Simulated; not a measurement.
**Si36C35 defect cell: relaxing the atoms and single point**

Aim: for Si36C35 defect cell, 2 runs in a chain (relaxing the atoms and single point).

Program: an electronic-structure code. Level of theory: DFT PBE, scalar-relativistic, plane waves, PAW, and further levels as typed in the inputs. These are calculated values, not measurements.

## Step 1: The system as given

It takes space group P3m1 (No. 156, trigonal). The conventional cell has a = 9.219 Å, b = 9.219 Å, c = 10.053 Å, α = 90.00°, β = 90.00°, γ = 120.00°. Around Si (site symmetry m) lie 3 C at 1.88 to 1.89 Å. Si (site symmetry m) has 4 C at 1.88 to 1.89 Å as nearest neighbours. Si (site symmetry 3m) is surrounded by 4 C at 1.88 Å. Si (site symmetry 3m) is surrounded by 3 C at 1.88 Å. Si (site symmetry 1) has 4 C at 1.88 Å as nearest neighbours. Only part of the 27 independent sites is listed.

The input asks for a charge of +2 e on the cell.

Coordinates:

```xyz
71
Lattice="9.2190 0.0000 0.0000 -4.6095 7.9839 0.0000 0.0000 0.0000 10.0530" Properties=species:S:1:pos:R:3 pbc="T T T"
Si    1.5365    0.8871    9.4281
Si    0.0000    1.7742    4.4016
Si    0.0000    0.0000    6.9154
Si    0.0000    0.0000    1.8889
Si    0.0000    3.5484    9.4281
Si   -1.5365    4.4355    4.4016
Si   -1.5365    2.6613    6.9154
Si   -1.5365    2.6613    1.8889
Si   -1.5365    6.2097    9.4281
Si   -3.0730    7.0968    4.4016
Si   -3.0730    5.3226    6.9154
Si   -3.0730    5.3226    1.8889
Si    4.6095    0.8871    9.4281
Si    3.0730    1.7742    4.4016
Si    3.0730    0.0000    6.9154
Si    3.0730    0.0000    1.8889
Si    3.0730    3.5484    9.4281
Si    1.5365    4.4355    4.4016
Si    1.5365    2.6613    6.9154
Si    1.5365    2.6613    1.8889
Si    1.5365    6.2097    9.4281
Si    0.0000    7.0968    4.4016
Si    0.0000    5.3226    6.9154
Si    0.0000    5.3226    1.8889
Si    7.6825    0.8871    9.4281
Si    6.1460    1.7742    4.4016
Si    6.1460    0.0000    6.9154
Si    6.1460    0.0000    1.8889
Si    6.1460    3.5484    9.4281
Si    4.6095    4.4355    4.4016
Si    4.6095    2.6613    6.9154
Si    4.6095    2.6613    1.8889
Si    4.6095    6.2097    9.4281
Si    3.0730    7.0968    4.4016
Si    3.0730    5.3226    6.9154
Si    3.0730    5.3226    1.8889
C     1.5365    0.8871    7.5378
C     0.0000    1.7742    2.5113
C     0.0000    0.0000    5.0311
C     0.0000    3.5484    7.5378
C    -1.5365    4.4355    2.5113
C    -1.5365    2.6613    5.0311
C    -1.5365    2.6613    0.0046
C    -1.5365    6.2097    7.5378
C    -3.0730    7.0968    2.5113
C    -3.0730    5.3226    5.0311
C    -3.0730    5.3226    0.0046
C     4.6095    0.8871    7.5378
C     3.0730    1.7742    2.5113
C     3.0730    0.0000    5.0311
C     3.0730    0.0000    0.0046
C     3.0730    3.5484    7.5378
C     1.5365    4.4355    2.5113
C     1.5365    2.6613    5.0311
C     1.5365    2.6613    0.0046
C     1.5365    6.2097    7.5378
C     0.0000    7.0968    2.5113
C     0.0000    5.3226    5.0311
C     0.0000    5.3226    0.0046
C     7.6825    0.8871    7.5378
C     6.1460    1.7742    2.5113
C     6.1460    0.0000    5.0311
C     6.1460    0.0000    0.0046
C     6.1460    3.5484    7.5378
C     4.6095    4.4355    2.5113
C     4.6095    2.6613    5.0311
C     4.6095    2.6613    0.0046
C     4.6095    6.2097    7.5378
C     3.0730    7.0968    2.5113
C     3.0730    5.3226    5.0311
C     3.0730    5.3226    0.0046
```

## Step 2: Relaxing the atoms: Si36C35 defect cell, no spin, charge +2

The input, input.yaml:

```yaml
crystal:
  lattice:
    - [9.219, 0.0, 0.0]
    - [-4.6095, 7.9838882, 0.0]
    - [0.0, 0.0, 10.053]
  atoms:
    - { symbol: Si, position: [0.222222222, 0.111111111, 0.93784198] }
    - { symbol: Si, position: [0.111111111, 0.222222222, 0.43784198] }
    - { symbol: Si, position: [0.0, 0.0, 0.68789438] }
    - { symbol: Si, position: [0.0, 0.0, 0.18789438] }
    - { symbol: Si, position: [0.222222222, 0.444444444, 0.93784198] }
    - { symbol: Si, position: [0.111111111, 0.555555556, 0.43784198] }
    - { symbol: Si, position: [0.0, 0.333333333, 0.68789438] }
    - { symbol: Si, position: [0.0, 0.333333333, 0.18789438] }
    - { symbol: Si, position: [0.222222222, 0.777777778, 0.93784198] }
    - { symbol: Si, position: [0.111111111, 0.888888889, 0.43784198] }
    - { symbol: Si, position: [0.0, 0.666666667, 0.68789438] }
    - { symbol: Si, position: [0.0, 0.666666667, 0.18789438] }
    - { symbol: Si, position: [0.555555556, 0.111111111, 0.93784198] }
    - { symbol: Si, position: [0.444444444, 0.222222222, 0.43784198] }
    - { symbol: Si, position: [0.333333333, 0.0, 0.68789438] }
    - { symbol: Si, position: [0.333333333, 0.0, 0.18789438] }
    - { symbol: Si, position: [0.555555556, 0.444444444, 0.93784198] }
    - { symbol: Si, position: [0.444444444, 0.555555556, 0.43784198] }
    - { symbol: Si, position: [0.333333333, 0.333333333, 0.68789438] }
    - { symbol: Si, position: [0.333333333, 0.333333333, 0.18789438] }
    - { symbol: Si, position: [0.555555556, 0.777777778, 0.93784198] }
    - { symbol: Si, position: [0.444444444, 0.888888889, 0.43784198] }
    - { symbol: Si, position: [0.333333333, 0.666666667, 0.68789438] }
    - { symbol: Si, position: [0.333333333, 0.666666667, 0.18789438] }
    - { symbol: Si, position: [0.888888889, 0.111111111, 0.93784198] }
    - { symbol: Si, position: [0.777777778, 0.222222222, 0.43784198] }
    - { symbol: Si, position: [0.666666667, 0.0, 0.68789438] }
    - { symbol: Si, position: [0.666666667, 0.0, 0.18789438] }
    - { symbol: Si, position: [0.888888889, 0.444444444, 0.93784198] }
    - { symbol: Si, position: [0.777777778, 0.555555556, 0.43784198] }
    - { symbol: Si, position: [0.666666667, 0.333333333, 0.68789438] }
    - { symbol: Si, position: [0.666666667, 0.333333333, 0.18789438] }
    - { symbol: Si, position: [0.888888889, 0.777777778, 0.93784198] }
    - { symbol: Si, position: [0.777777778, 0.888888889, 0.43784198] }
    - { symbol: Si, position: [0.666666667, 0.666666667, 0.68789438] }
    - { symbol: Si, position: [0.666666667, 0.666666667, 0.18789438] }
    - { symbol: C, position: [0.222222222, 0.111111111, 0.74980259] }
    - { symbol: C, position: [0.111111111, 0.222222222, 0.24980259] }
    - { symbol: C, position: [0.0, 0.0, 0.50046005] }
    - { symbol: C, position: [0.222222222, 0.444444444, 0.74980259] }
    - { symbol: C, position: [0.111111111, 0.555555556, 0.24980259] }
    - { symbol: C, position: [0.0, 0.333333333, 0.50046005] }
    - { symbol: C, position: [0.0, 0.333333333, 0.00046005] }
    - { symbol: C, position: [0.222222222, 0.777777778, 0.74980259] }
    - { symbol: C, position: [0.111111111, 0.888888889, 0.24980259] }
    - { symbol: C, position: [0.0, 0.666666667, 0.50046005] }
    - { symbol: C, position: [0.0, 0.666666667, 0.00046005] }
    - { symbol: C, position: [0.555555556, 0.111111111, 0.74980259] }
    - { symbol: C, position: [0.444444444, 0.222222222, 0.24980259] }
    - { symbol: C, position: [0.333333333, 0.0, 0.50046005] }
    - { symbol: C, position: [0.333333333, 0.0, 0.00046005] }
    - { symbol: C, position: [0.555555556, 0.444444444, 0.74980259] }
    - { symbol: C, position: [0.444444444, 0.555555556, 0.24980259] }
    - { symbol: C, position: [0.333333333, 0.333333333, 0.50046005] }
    - { symbol: C, position: [0.333333333, 0.333333333, 0.00046005] }
    - { symbol: C, position: [0.555555556, 0.777777778, 0.74980259] }
    - { symbol: C, position: [0.444444444, 0.888888889, 0.24980259] }
    - { symbol: C, position: [0.333333333, 0.666666667, 0.50046005] }
    - { symbol: C, position: [0.333333333, 0.666666667, 0.00046005] }
    - { symbol: C, position: [0.888888889, 0.111111111, 0.74980259] }
    - { symbol: C, position: [0.777777778, 0.222222222, 0.24980259] }
    - { symbol: C, position: [0.666666667, 0.0, 0.50046005] }
    - { symbol: C, position: [0.666666667, 0.0, 0.00046005] }
    - { symbol: C, position: [0.888888889, 0.444444444, 0.74980259] }
    - { symbol: C, position: [0.777777778, 0.555555556, 0.24980259] }
    - { symbol: C, position: [0.666666667, 0.333333333, 0.50046005] }
    - { symbol: C, position: [0.666666667, 0.333333333, 0.00046005] }
    - { symbol: C, position: [0.888888889, 0.777777778, 0.74980259] }
    - { symbol: C, position: [0.777777778, 0.888888889, 0.24980259] }
    - { symbol: C, position: [0.666666667, 0.666666667, 0.50046005] }
    - { symbol: C, position: [0.666666667, 0.666666667, 0.00046005] }
total_charge: 2
scf:
  occupations: { method: gaussian, width: 0.02 }
output:
  forces: true
  stress: false
  eigenvalues: true
  charged_corrections: { epsilon: 9.9 }
kpoints:
  mp_grid: { grid: [2, 2, 2] }
relax:
  f_tol: 0.02
  max_steps: 60
```

The run is started by

```
dft run input.yaml --threads 8 --pin off --max-ram 32768MiB --backend cpu --events-out ev --progress --plain --runs-dir out
```

The program printed:

```text
Warning: RAYON_NUM_THREADS=8 ignored (pool sized by the plan → 8); use --threads N
Engine: dft, aarch64-unknown-linux-gnu
Pseudopotentials: kind: paw
Pseudopotential: Si, paw, valence charge 4, recommended cutoff 420 eV (normal), Si.paw
Pseudopotential: C, paw, valence charge 4, recommended cutoff 420 eV (normal), C.paw
Functional definition: PBE
  parameter kappa = 0.804
  parameter beta = 0.06672455060314922
  exchange = pbe_x(kappa = kappa, mu = beta*pi^2/3)
  correlation = pbe_c(beta = beta)
Crystal: 71 atoms, lattice volume = 739.936 Å³
Basis set: ecut = 420 eV, 14445 PW (Γ), exchange–correlation on 128×128×144 points (8 copies of the dense FFT grid, shifted against one another)
Bands: 212, of which v1, the nominal top of the filled ones, is band 141 counted from 1 (140 counted from 0)
Symmetry: 6 space group operations
Space group: P3m1 (ITA 156), of the structure as read, at distance tolerance 9.0e-5 Å
k-points: 4 of 8
Non-local potential: Si, projectors of the file, l = 0: 2, l = 1: 2, l = 2: 2
Non-local potential: C, projectors of the file, l = 0: 2, l = 1: 2, l = 2: 1
PAW form: soft (Blöchl's): semilocal exchange-correlation on the pseudo side does not see the compensation charge
PAW one-centre angular grid: Si, 110 points (default); XC on 64 Gauss nodes
PAW one-centre angular grid: C, 110 points (default); XC on 64 Gauss nodes
Initial density: superposition of atomic densities (neutral atoms scaled as one to the charged cell's electrons: chi_scale 0, normalization atom), corrected by the library's trained network
Initial wavefunctions: pseudopotential atomic-orbital guess
Functional: x = pbe(κ = 0.804, μ = 0.2195149727645171), c = pbe(β = 0.06672455060314922)
SCF iter   1: F=—  HF=-31704.197969 eV  |F-HF|=—  |Δ(HF+E_count)|=         —  Δρ=7.86e-3  dr2=3.02e0  ethr=1.77e-3  ⟨swp⟩=5.8  Hψ=3827  notcnv=0  defer=120
preconditioner: auto → Resta (q_TF=auto, 2.323 Å⁻¹)  ε∞=4.8  [insulator: Δε(μ)=1.576 eV  Ē_g=11.824 eV  σ=0.020 eV  W_gap=1.00  n_scr=156 (ndim 8)  ℏωp=22.9 eV  f_vac=0.000  D(μ)=0.00/eV (n_scr^D=0)  ε∞_Penn≈4.8]
SCF iter   2: F=—  HF=-31703.597308 eV  |F-HF|=—  |Δ(HF+E_count)|=   6.01e-1  Δρ=3.78e-3  dr2=4.25e-1  ethr=1.07e-3  ⟨swp⟩=3.0  Hψ=1069  notcnv=0  defer=236
SCF iter   3: F=—  HF=-31703.489653 eV  |F-HF|=—  |Δ(HF+E_count)|=   1.08e-1  Δρ=1.43e-3  dr2=2.02e-2  ethr=1.51e-4  ⟨swp⟩=3.2  Hψ=1044  notcnv=0  defer=258
SCF iter   4: F=—  HF=-31703.483580 eV  |F-HF|=—  |Δ(HF+E_count)|=   6.07e-3  Δρ=3.94e-4  dr2=1.53e-3  ethr=7.18e-6  ⟨swp⟩=2.0  Hψ=1149  notcnv=0  defer=259
SCF iter   5: F=—  HF=-31703.483286 eV  |F-HF|=—  |Δ(HF+E_count)|=   2.94e-4  Δρ=9.85e-5  dr2=7.04e-5  ethr=5.42e-7  ⟨swp⟩=2.0  Hψ=1302  notcnv=0  defer=259
SCF iter   6: F=—  HF=-31703.483307 eV  |F-HF|=—  |Δ(HF+E_count)|=   2.08e-5  Δρ=3.06e-5  dr2=1.04e-5  ethr=3.55e-9  ⟨swp⟩=14.2  Hψ=5255  notcnv=0
SCF iter   7: F=-31703.483306 eV  HF=-31703.483306 eV  |F-HF|=1.01e-7  |Δ(HF+E_count)|=   1.01e-6  Δρ=7.96e-6  dr2=5.77e-7  ethr=3.55e-9  ⟨swp⟩=6.0  Hψ=2943  notcnv=0
SCF 1 converged in 7 iterations: F = -31703.483306 eV  dr2 = 5.77e-7
relax step   1: F+E_penalty+E_count = -31703.48330573 eV  Δ(F+E_penalty+E_count) = +0.000e0 eV  max|allowed force component| = 1.758e0 eV/Å  Δτ_max = 0.0000 Å  (7 SCF iters, dr2 threshold 1.00e-5 eV, accepted)
[... 10 lines left out ...]
relax step   2: F+E_penalty+E_count = -31703.94636899 eV  Δ(F+E_penalty+E_count) = -4.631e-1 eV  max|allowed force component| = 5.982e-1 eV/Å  Δτ_max = 0.1197 Å  (5 SCF iters, dr2 threshold 1.00e-4 eV, accepted)
[... 23 lines left out ...]
relax step   5: F+E_penalty+E_count = -31704.05561301 eV  Δ(F+E_penalty+E_count) = -6.936e-4 eV  max|allowed force component| = 1.399e-2 eV/Å  Δτ_max = 0.0090 Å  (5 SCF iters, accepted)
SCF converged after 5 iterations
Free energy (F): -31704.055613 eV
Harris-Foulkes:  -31704.055613 eV  (|F-HF|=4.91e-10)
Internal energy: -31704.055613 eV  (E = F + TS)
E sigma→0 (E₀):  -31704.055613 eV
Fermi energy:    10.155910 eV
--- Per-component energies (eV) ---
[... 116 lines left out ...]
    - { symbol: Si, position: [0.3350653012788443, 0.33400037629568735, 0.18905675533770655] }
    - { symbol: Si, position: [0.5540897519676621, 0.7770448759838312, 0.9366966679510337] }
    - { symbol: Si, position: [0.44426818879929186, 0.8885363775985837, 0.43801146120938056] }
    - { symbol: Si, position: [0.33333333333333337, 0.6666666666666667, 0.6870779110062998] }
    - { symbol: Si, position: [0.33333333333333337, 0.6666666666666667, 0.18821570574007357] }
    - { symbol: Si, position: [0.8830586250208886, 0.11694137497911149, 0.9341269051776229] }
    - { symbol: Si, position: [0.7775543877819833, 0.22244561221801698, 0.43804056784994244] }
    - { symbol: Si, position: [0.6650264497319125, -0.0014688878375691322, 0.6872417804631404] }
    - { symbol: Si, position: [0.6659996237043128, 0.0010649249831569693, 0.18905675533770655] }
    - { symbol: Si, position: [0.8873994903438085, 0.44369974517190436, 0.9364280737231022] }
    - { symbol: Si, position: [0.7775543877819833, 0.5551087755639662, 0.43804056784994244] }
    - { symbol: Si, position: [0.6666666666666667, 0.33333333333333337, 0.6869009289095718] }
    - { symbol: Si, position: [0.6666666666666667, 0.33333333333333337, 0.1887073498257312] }
    - { symbol: Si, position: [0.8830586250208885, 0.7661172500417772, 0.9341269051776229] }
    - { symbol: Si, position: [0.7772257277981139, 0.8886128638990569, 0.4393400961665819] }
    - { symbol: Si, position: [0.6650264497319125, 0.6664953375694816, 0.6872417804631404] }
    - { symbol: Si, position: [0.6659996237043128, 0.6649346987211558, 0.18905675533770655] }
    - { symbol: C, position: [0.22118135617064655, 0.11059067808532327, 0.7501047141294636] }
    - { symbol: C, position: [0.1114833534069362, 0.2229667068138724, 0.24807174031065093] }
    - { symbol: C, position: [3.578044975178197e-20, 7.421115712477157e-20, 0.5001684758283635] }
    - { symbol: C, position: [0.2223854202524369, 0.4447708405048738, 0.7496386096769598] }
    - { symbol: C, position: [0.11120180878205188, 0.5556009043910259, 0.24974587982841512] }
    - { symbol: C, position: [-0.00016624749313140508, 0.3330621849384231, 0.5000889693743898] }
    - { symbol: C, position: [0.0013538610405125218, 0.3330130264640858, 0.00127456180165781] }
    - { symbol: C, position: [0.2223854202524369, 0.7776145797475632, 0.7496386096769598] }
    - { symbol: C, position: [0.11148335340693621, 0.888516646593064, 0.24807174031065093] }
    - { symbol: C, position: [-0.00016624749313137732, 0.6667715675684456, 0.5000889693743898] }
    - { symbol: C, position: [0.0013538610405125495, 0.6683408345764269, 0.00127456180165781] }
    - { symbol: C, position: [0.5555199042513975, 0.11103980850279477, 0.7495051447677634] }
    - { symbol: C, position: [0.44459249238051957, 0.22229624619025973, 0.24986508624231732] }
    - { symbol: C, position: [0.33322843243155453, 0.00016624749313138708, 0.5000889693743898] }
    - { symbol: C, position: [0.33165916542357327, -0.0013538610405125042, 0.00127456180165781] }
    - { symbol: C, position: [0.5555199042513974, 0.4444800957486027, 0.7495051447677634] }
    - { symbol: C, position: [0.44439909560897395, 0.5556009043910259, 0.24974587982841512] }
    - { symbol: C, position: [0.33322843243155453, 0.3330621849384231, 0.5000889693743898] }
    - { symbol: C, position: [0.3316591654235733, 0.3330130264640858, 0.00127456180165781] }
    - { symbol: C, position: [0.5552291594951262, 0.7776145797475632, 0.7496386096769598] }
    - { symbol: C, position: [0.44439909560897406, 0.8887981912179481, 0.24974587982841512] }
    - { symbol: C, position: [0.33333333333333337, 0.6666666666666667, 0.5001169058785889] }
    - { symbol: C, position: [0.33333333333333337, 0.6666666666666667, 0.0006743756027775658] }
    - { symbol: C, position: [0.8894093219146767, 0.11059067808532327, 0.7501047141294636] }
    - { symbol: C, position: [0.7777037538097404, 0.22229624619025973, 0.24986508624231732] }
    - { symbol: C, position: [0.666937815061577, 0.00016624749313138713, 0.5000889693743898] }
    - { symbol: C, position: [0.6669869735359143, -0.0013538610405125046, 0.00127456180165781] }
    - { symbol: C, position: [0.8889601914972052, 0.4444800957486027, 0.7495051447677634] }
    - { symbol: C, position: [0.7777037538097404, 0.5554075076194807, 0.24986508624231732] }
    - { symbol: C, position: [0.6666666666666667, 0.33333333333333337, 0.5002566617612532] }
    - { symbol: C, position: [0.6666666666666667, 0.33333333333333337, 0.0005114454537495618] }
    - { symbol: C, position: [0.8894093219146768, 0.7788186438293536, 0.7501047141294636] }
    - { symbol: C, position: [0.7770332931861278, 0.888516646593064, 0.24807174031065093] }
    - { symbol: C, position: [0.666937815061577, 0.6667715675684456, 0.5000889693743898] }
    - { symbol: C, position: [0.6669869735359144, 0.6683408345764269, 0.00127456180165781] }
```

It took 51 s on 8 threads of Arm Neoverse V1, shared host; peak memory 3.4 GiB.

Step by step:

```csv
step,E - E(step 1) (eV/cell),largest force component (eV/Å)
1,0.0000,1.7581
2,-0.4631,0.5982
3,-0.5598,0.2013
4,-0.5716,0.0388
5,-0.5723,0.0140
```

Step 1 is the start.

[end of part 1 of 2]
